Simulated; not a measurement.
# Strontium, simple cubic under r²SCAN: ground state and equation of state

What does r²SCAN give for strontium in the simple cubic structure? We relax it, solve it on a dense k-mesh, switch on spin-orbit coupling, then scale the cell to 7 volumes from 88 to 112 % of the relaxed one and try a fit of the equation of state. The k-meshes are 8×8×8 for the relaxation; 14×14×14 for the dense run; 8×8×8 for spin-orbit coupling; 9×9×9 for the volumes.

This is Sr in the simple cubic structure; at room conditions it is fcc.

Method: DFT r2SCAN, plane waves (500 eV) with PAW, scalar-relativistic; PBE-made PAW files.

### 1 The system as given

It takes space group Pm-3m (No. 221, cubic). The conventional cell has a = 3.933 Å, b = 3.933 Å, c = 3.933 Å, α = 90.00°, β = 90.00°, γ = 90.00°. Around Sr (site symmetry m-3m) lie 6 Sr at 3.93 Å.

Structure file:

```
CELL_PARAMETERS angstrom
3.93273 0.00000 0.00000
0.00000 3.93273 0.00000
0.00000 0.00000 3.93273
ATOMIC_POSITIONS crystal
Sr 0.00000 0.00000 0.00000
```

### 2 Relaxing cell and atoms

File input.yaml:

```yaml
crystal:
  lattice:
    - [3.9327266275, 0.0, 0.0]
    - [0.0, 3.9327266275, 0.0]
    - [0.0, 0.0, 3.9327266275]
  atoms:
    - { symbol: Sr, position: [0.0, 0.0, 0.0] }
hamiltonian:
  xc: r2scan
  pseudopotentials:
    kind: paw
    paw:
      Sr: "pseudopotentials/Sr.paw"
basis:
  ecutwfc: 500
  fft_grid_basis: typed
kpoints:
  mp_grid: { grid: [8, 8, 8], shift: [0, 0, 0] }
magnetization:
  spin_polarized: false
scf:
  occupations: { method: fermi_dirac, width: 0.1 }
relax:
  max_steps: 60
  f_tol: 0.01
  cell: {}
```

Run with:

```
$ dft run input.yaml --threads 1 --pin off --max-ram 3584MiB --backend cpu --events-out ev --progress --plain --runs-dir out
```

The program printed, shortened:

```text
[...]
Pseudopotentials: kind: paw
Pseudopotential: Sr, paw, valence charge 10, recommended cutoff 500 eV (meta_gga), <dir>
Functional definition: r2SCAN
[...]
Crystal: 1 atoms, lattice volume = 60.825 Å³
Basis set: ecut = 500 eV, 1551 PW (Γ), exchange–correlation on 120×120×120 points (64 copies of the dense FFT grid, shifted against one another)
Bands: 9, of which v1, the nominal top of the filled ones, is band 5 counted from 1 (4 counted from 0)
Symmetry: 48 space group operations
Space group: Pm-3m (ITA 221), of the structure as read, at distance tolerance 3.9e-5 Å
k-points: 35 of 512
[...]
SCF iter   1: F=—  HF=-3554.724383 eV  |F-HF|=—  |Δ(HF+E_count)|=         —  Δρ=3.39e-3  dr2=1.60e-2  dr2_τ=1.79e-3  ethr=1.77e-3  ⟨swp⟩=6.9  Hψ=2936  notcnv=0
[...]
relax step   1: F+E_penalty+E_count = -3554.75010684 eV  Δ(F+E_penalty+E_count) = +0.000e0 eV  max|allowed force component| = 0.000e0 eV/Å  Δτ_max = 0.0000 Å  P = -0.506 GPa  Ω = 60.825 Å³  (8 SCF iters, dr2 threshold 1.00e-7 eV, accepted)
[...]
relax step   3: F+E_penalty+E_count = -3554.75825345 eV  Δ(F+E_penalty+E_count) = -5.182e-3 eV  max|allowed force component| = 0.000e0 eV/Å  Δτ_max = 0.0000 Å  P = +0.034 GPa  Ω = 55.881 Å³  energy of the carried Pulay correction = +4.076e-4 eV  (5 SCF iters, dr2 threshold 1.00e-7 eV, accepted)
[...]
relax step   4: F+E_penalty+E_count = -3554.75788706 eV  Δ(F+E_penalty+E_count) = +3.664e-4 eV  max|allowed force component| = 0.000e0 eV/Å  Δτ_max = 0.0000 Å  P = +0.031 GPa  Ω = 55.881 Å³  stress off target by 3.15e-2 GPa  SCF on the basis re-selected at this cell (its energy is not [...]
SCF converged after 5 iterations
Free energy (F): -3554.757887 eV
[...]
E sigma→0 (E₀):  -3554.742316 eV
Entropy (-TS):   -0.031142 eV (-31.142 meV/atom)
Fermi energy:    4.823715 eV
[...]
--- Forces (eV/Å), atoms counted from 1 ---
  atom   1  Sr    -0.00000000    -0.00000000     0.00000000
[...]
--- Stress (GPa, compression-positive) ---
        0.031492      -0.000000      -0.000000
       -0.000000       0.031492      -0.000000
       -0.000000      -0.000000       0.031492
  P = ⅓ Tr σ = 0.0315 GPa (0.315 kbar)
--- Relaxed structure (3 steps of the walk, 3 accepted, 1 SCFs on fresh bases) ---
  F+E_penalty+E_count = -3554.75788706 eV   max|allowed force component| = 0.000e0 eV/Å   (the final SCF, on the basis selected at the relaxed cell)
  cell:  # Å, volume = 55.8813 Å³
    - [3.823158242480411, 1.3481509610710651e-33, 6.419766481290786e-34]
    - [-1.925929944387236e-34, 3.823158242480411, 0.0]
    - [6.419766481290786e-34, 0.0, 3.823158242480411]
  atoms:
    - { symbol: Sr, position: [0.0, 0.0, 0.0] }
```

Wall time 19 s (1 thread of Intel Xeon Platinum 8259CL at 2.50GHz (Skylake/Cascade Lake), shared host); peak memory 0.61 GiB.

The walk, from the log:

| step | energy change (meV/atom) | largest force (eV/Å) | pressure (GPa) | volume (Å³/atom) |
| --- | --- | --- | --- | --- |
| 1 | 0.00 | 0.0000 | -0.51 | 60.825 |
| 2 | -2.97 | 0.0000 | -0.41 | 59.815 |
| 3 | -8.15 | 0.0000 | 0.03 | 55.881 |
| 4 | -7.78 | 0.0000 | 0.03 | 55.881 |

Steps that repeat a cell are solved on a basis chosen anew, so their changes of energy are no gain of the relaxation.

Changes in the cell that was computed:

|  | before | after | change |
| --- | --- | --- | --- |
| a (Å) | 3.933 | 3.823 | -2.8 % |
| b (Å) | 3.933 | 3.823 | -2.8 % |
| c (Å) | 3.933 | 3.823 | -2.8 % |
| volume (Å³/atom) | 60.825 | 55.881 | -8.1 % |
| shortest distance (Å) | 3.933 | 3.823 | -2.8 % |
| space group (spins left aside) | Pm-3m | Pm-3m | same |

### 3 Single point on a dense mesh

File input.yaml:

```yaml
crystal:
  lattice:
    - [3.8231582425, 0.0, 0.0]
    - [0.0, 3.8231582425, 0.0]
    - [0.0, 0.0, 3.8231582425]
  atoms:
    - { symbol: Sr, position: [0.0, 0.0, 0.0] }
hamiltonian:
  xc: r2scan
  pseudopotentials:
    kind: paw
    paw:
      Sr: "pseudopotentials/Sr.paw"
basis:
  ecutwfc: 500
  fft_grid_basis: typed
kpoints:
  mp_grid: { grid: [14, 14, 14], shift: [0, 0, 0] }
magnetization:
  spin_polarized: false
scf:
  occupations: { method: fermi_dirac, width: 0.1 }
```

Run with:

```
$ dft run input.yaml --threads 1 --pin off --max-ram 3584MiB --backend cpu --events-out ev --progress --plain --runs-dir out
```

The program printed, shortened:

```text
[...]
[... 3 set-up lines as earlier in the session ...]
[...]
Crystal: 1 atoms, lattice volume = 55.881 Å³
Basis set: ecut = 500 eV, 1365 PW (Γ), exchange–correlation on 120×120×120 points (64 copies of the dense FFT grid, shifted against one another)
Bands: 9, of which v1, the nominal top of the filled ones, is band 5 counted from 1 (4 counted from 0)
[... 1 set-up line as earlier in the session ...]
Space group: Pm-3m (ITA 221), of the structure as read, at distance tolerance 3.8e-5 Å
k-points: 120 of 2744
[...]
SCF iter   1: F=—  HF=-3554.723186 eV  |F-HF|=—  |Δ(HF+E_count)|=         —  Δρ=3.65e-3  dr2=1.61e-2  dr2_τ=2.10e-3  ethr=1.77e-3  ⟨swp⟩=6.8  Hψ=10085  notcnv=0
[...]
SCF iter   8: F=-3554.755395 eV  HF=-3554.755395 eV  |F-HF|=7.02e-9  |Δ(HF+E_count)|=   2.06e-7  Δρ=4.39e-6  dr2=6.52e-9  dr2_τ=2.45e-9  ethr=1.00e-9  ⟨swp⟩=1.0  Hψ=3081  notcnv=0
[...]
SCF converged after 8 iterations
Free energy (F): -3554.755395 eV
[...]
E sigma→0 (E₀):  -3554.740062 eV
Entropy (-TS):   -0.030666 eV (-30.666 meV/atom)
Fermi energy:    4.870394 eV
[...]
```

Wall time 12 s (1 thread of Intel Xeon Platinum 8259CL at 2.50GHz (Skylake/Cascade Lake), shared host); peak memory 0.61 GiB.

### 4 Spin-orbit coupling switched on

Edit input.yaml of step 3 so:

```diff
@@ -10,3 +10,3 @@
   pseudopotentials:
-    kind: paw
+    kind: paw_fr
     paw:
@@ -17,5 +17,6 @@
 kpoints:
-  mp_grid: { grid: [14, 14, 14], shift: [0, 0, 0] }
+  mp_grid: { grid: [8, 8, 8], shift: [0, 0, 0] }
 magnetization:
-  spin_polarized: false
+  noncollinear: true
+  spin_orbit: true
 scf:
```

Run with:

```
$ dft run input.yaml --threads 1 --pin off --max-ram 3584MiB --backend cpu --events-out ev --progress --plain --runs-dir out
```

The program printed, shortened:

```text
[...]
Pseudopotentials: kind: paw_fr
Pseudopotential: Sr, paw_fr, valence charge 10, recommended cutoff 500 eV (meta_gga), <dir>
[... 1 set-up line as earlier in the session ...]
[...]
non-collinear run that drives no moment, with spin-orbit: no starting moment large enough to seed its density (crystal.atoms[].spin), no starting occupations that ask for one, no magnetisation constraint and no magnetic field, so the semilocal B_xc is pinned to zero
Crystal: 1 atoms, lattice volume = 55.881 Å³
Basis set: ecut = 500 eV, 1365 PW (Γ), exchange–correlation on 120×120×120 points (64 copies of the dense FFT grid, shifted against one another)
Bands: 18, of which v1, the nominal top of the filled ones, is band 10 counted from 1 (9 counted from 0)
Symmetry: 48 space group operations + 48 with time reversal
Magnetic group: BNS 221.93 (UNI 1595), of the structure as read, at distance tolerance 3.8e-5 Å
k-points: 35 of 512
Projection manifold: j_resolved (fully-relativistic pseudo-atomic orbitals)
[...]
SCF iter   1: F=—  HF=-3550.308712 eV  |F-HF|=—  |Δ(HF+E_count)|=         —  Δρ=8.45e-3  dr2=6.65e-2  dr2_τ=4.20e-4  dr2_m=0.00e0 (ungated)  ethr=6.57e-4  |M|=0.00e0 ∫|m|=0.00e0 μB  |m|>n=0.0e0 m-floor=0.0e0 τ_xc=0.0e0  β_m=0.30  ⟨swp⟩=1.2  Hψ=2778  notcnv=0  defer=2
[...]
SCF iter   7: F=-3550.405268 eV  HF=-3550.405268 eV  |F-HF|=1.96e-8  |Δ(HF+E_count)|=   4.96e-7  Δρ=1.16e-5  dr2=4.81e-8  dr2_τ=7.73e-10  dr2_m=0.00e0 (ungated)  ethr=1.00e-9  |M|=0.00e0 ∫|m|=0.00e0 μB  |m|>n=0.0e0 m-floor=0.0e0 τ_xc=0.0e0  ⟨swp⟩=2.0  Hψ=952  notcnv=0
[...]
SCF converged after 7 iterations
Magnetization: |M| = 0.0000 μB,  M = (+0.0000, +0.0000, +0.0000) μB
Absolute magnetization: 0.0000 μB (∫|m|)
  site 0: m = (+0.0000, +0.0000, +0.0000) μB, |m| = 0.0000 μB  (R = 1.58 Å)
Free energy (F): -3550.405268 eV
[...]
E sigma→0 (E₀):  -3550.389721 eV
Entropy (-TS):   -0.031093 eV (-31.093 meV/atom)
Fermi energy:    4.823732 eV
[...]
```

Wall time 14 s (1 thread of Intel Xeon Platinum 8259CL at 2.50GHz (Skylake/Cascade Lake), shared host); peak memory 0.6 GiB.

With and without spin-orbit coupling:

|  | scalar-relativistic | with spin-orbit coupling |
| --- | --- | --- |
| k-mesh | 14×14×14 | 8×8×8 |
| gap on the mesh | none (levels filled in part) | none (levels filled in part) |

The meshes differ, so small differences between the columns need not come from spin-orbit coupling.

### 5 Equation of state: 88 %

File input.yaml:

```yaml
crystal:
  lattice:
    - [3.6636712639, 0.0, 0.0]
    - [0.0, 3.6636712639, 0.0]
    - [0.0, 0.0, 3.6636712639]
  atoms:
    - { symbol: Sr, position: [0.0, 0.0, 0.0] }
hamiltonian:
  xc: r2scan
  pseudopotentials:
    kind: paw
    paw:
      Sr: "pseudopotentials/Sr.paw"
basis:
  ecutwfc: 500
  fft_grid_basis: typed
kpoints:
  mp_grid: { grid: [9, 9, 9], shift: [0, 0, 0] }
magnetization:
  spin_polarized: false
scf:
  occupations: { method: fermi_dirac, width: 0.1 }
  lower_state_search: "off"
output:
  stress: true
```

Run with:

```
$ dft run input.yaml --threads 1 --pin off --max-ram 3584MiB --backend cpu --events-out ev --progress --plain --runs-dir out
```

The program printed, shortened:

```text
[...]
[... 3 set-up lines as earlier in the session ...]
[...]
Crystal: 1 atoms, lattice volume = 49.176 Å³
Basis set: ecut = 500 eV, 1237 PW (Γ), exchange–correlation on 108×108×108 points (64 copies of the dense FFT grid, shifted against one another)
Bands: 9, of which v1, the nominal top of the filled ones, is band 5 counted from 1 (4 counted from 0)
[... 1 set-up line as earlier in the session ...]
Space group: Pm-3m (ITA 221), of the structure as read, at distance tolerance 3.7e-5 Å
k-points: 35 of 729
[...]
SCF iter   1: F=-3554.725653 eV  HF=-3554.690170 eV  |F-HF|=3.55e-2  |Δ(HF+E_count)|=         —  Δρ=3.72e-3  dr2=1.20e-2  dr2_τ=2.84e-3  ethr=1.77e-3  ⟨swp⟩=6.9  Hψ=2911  notcnv=0
[...]
SCF iter   7: F=-3554.729703 eV  HF=-3554.729703 eV  |F-HF|=7.49e-9  |Δ(HF+E_count)|=   2.81e-8  Δρ=8.39e-6  dr2=4.44e-8  dr2_τ=1.09e-9  ethr=1.00e-9  ⟨swp⟩=3.9  Hψ=1308  notcnv=0
[...]
SCF converged after 7 iterations
Free energy (F): -3554.729703 eV
[...]
E sigma→0 (E₀):  -3554.715522 eV
Entropy (-TS):   -0.028362 eV (-28.362 meV/atom)
Fermi energy:    5.816472 eV
[...]
--- Stress (GPa, compression-positive) ---
        1.134961       0.000000       0.000000
        0.000000       1.134961       0.000000
        0.000000       0.000000       1.134961
  P = ⅓ Tr σ = 1.1350 GPa (11.350 kbar)
```

It took 3.8 s on 1 thread of Intel Xeon Platinum 8259CL at 2.50GHz (Skylake/Cascade Lake), shared host; peak memory 0.54 GiB.

### 6 Equation of state: 92 %

Edit input.yaml of step 5 so:

```diff
@@ -2,5 +2,5 @@
   lattice:
-    - [3.6636712639, 0.0, 0.0]
-    - [0.0, 3.6636712639, 0.0]
-    - [0.0, 0.0, 3.6636712639]
+    - [3.7183609875, 0.0, 0.0]
+    - [0.0, 3.7183609875, 0.0]
+    - [0.0, 0.0, 3.7183609875]
   atoms:
```

Run with:

```
$ dft run input.yaml --threads 1 --pin off --max-ram 3584MiB --backend cpu --events-out ev --progress --plain --runs-dir out
```

The program printed, shortened:

```text
[...]
[... 3 set-up lines as earlier in the session ...]
[...]
Crystal: 1 atoms, lattice volume = 51.411 Å³
Basis set: ecut = 500 eV, 1309 PW (Γ), exchange–correlation on 120×120×120 points (64 copies of the dense FFT grid, shifted against one another)
Bands: 9, of which v1, the nominal top of the filled ones, is band 5 counted from 1 (4 counted from 0)
[... 2 set-up lines as earlier in the session ...]
k-points: 35 of 729
[...]
SCF iter   1: F=-3554.737639 eV  HF=-3554.705179 eV  |F-HF|=3.25e-2  |Δ(HF+E_count)|=         —  Δρ=3.71e-3  dr2=1.38e-2  dr2_τ=2.52e-3  ethr=1.77e-3  ⟨swp⟩=6.9  Hψ=2935  notcnv=0
[...]
SCF iter   8: F=-3554.742347 eV  HF=-3554.742347 eV  |F-HF|=4.27e-9  |Δ(HF+E_count)|=   1.01e-7  Δρ=3.66e-6  dr2=4.48e-9  dr2_τ=1.79e-9  ethr=1.00e-9  ⟨swp⟩=5.0  Hψ=1132  notcnv=0
[...]
SCF converged after 8 iterations
Free energy (F): -3554.742347 eV
[...]
E sigma→0 (E₀):  -3554.726695 eV
Entropy (-TS):   -0.031303 eV (-31.303 meV/atom)
Fermi energy:    5.476882 eV
[...]
--- Stress (GPa, compression-positive) ---
        0.690140      -0.000000       0.000000
        0.000000       0.690140       0.000000
        0.000000       0.000000       0.690140
  P = ⅓ Tr σ = 0.6901 GPa (6.901 kbar)
```

It took 4.5 s on 1 thread of Intel Xeon Platinum 8259CL at 2.50GHz (Skylake/Cascade Lake), shared host; peak memory 0.59 GiB.

[end of part 1 of 2]
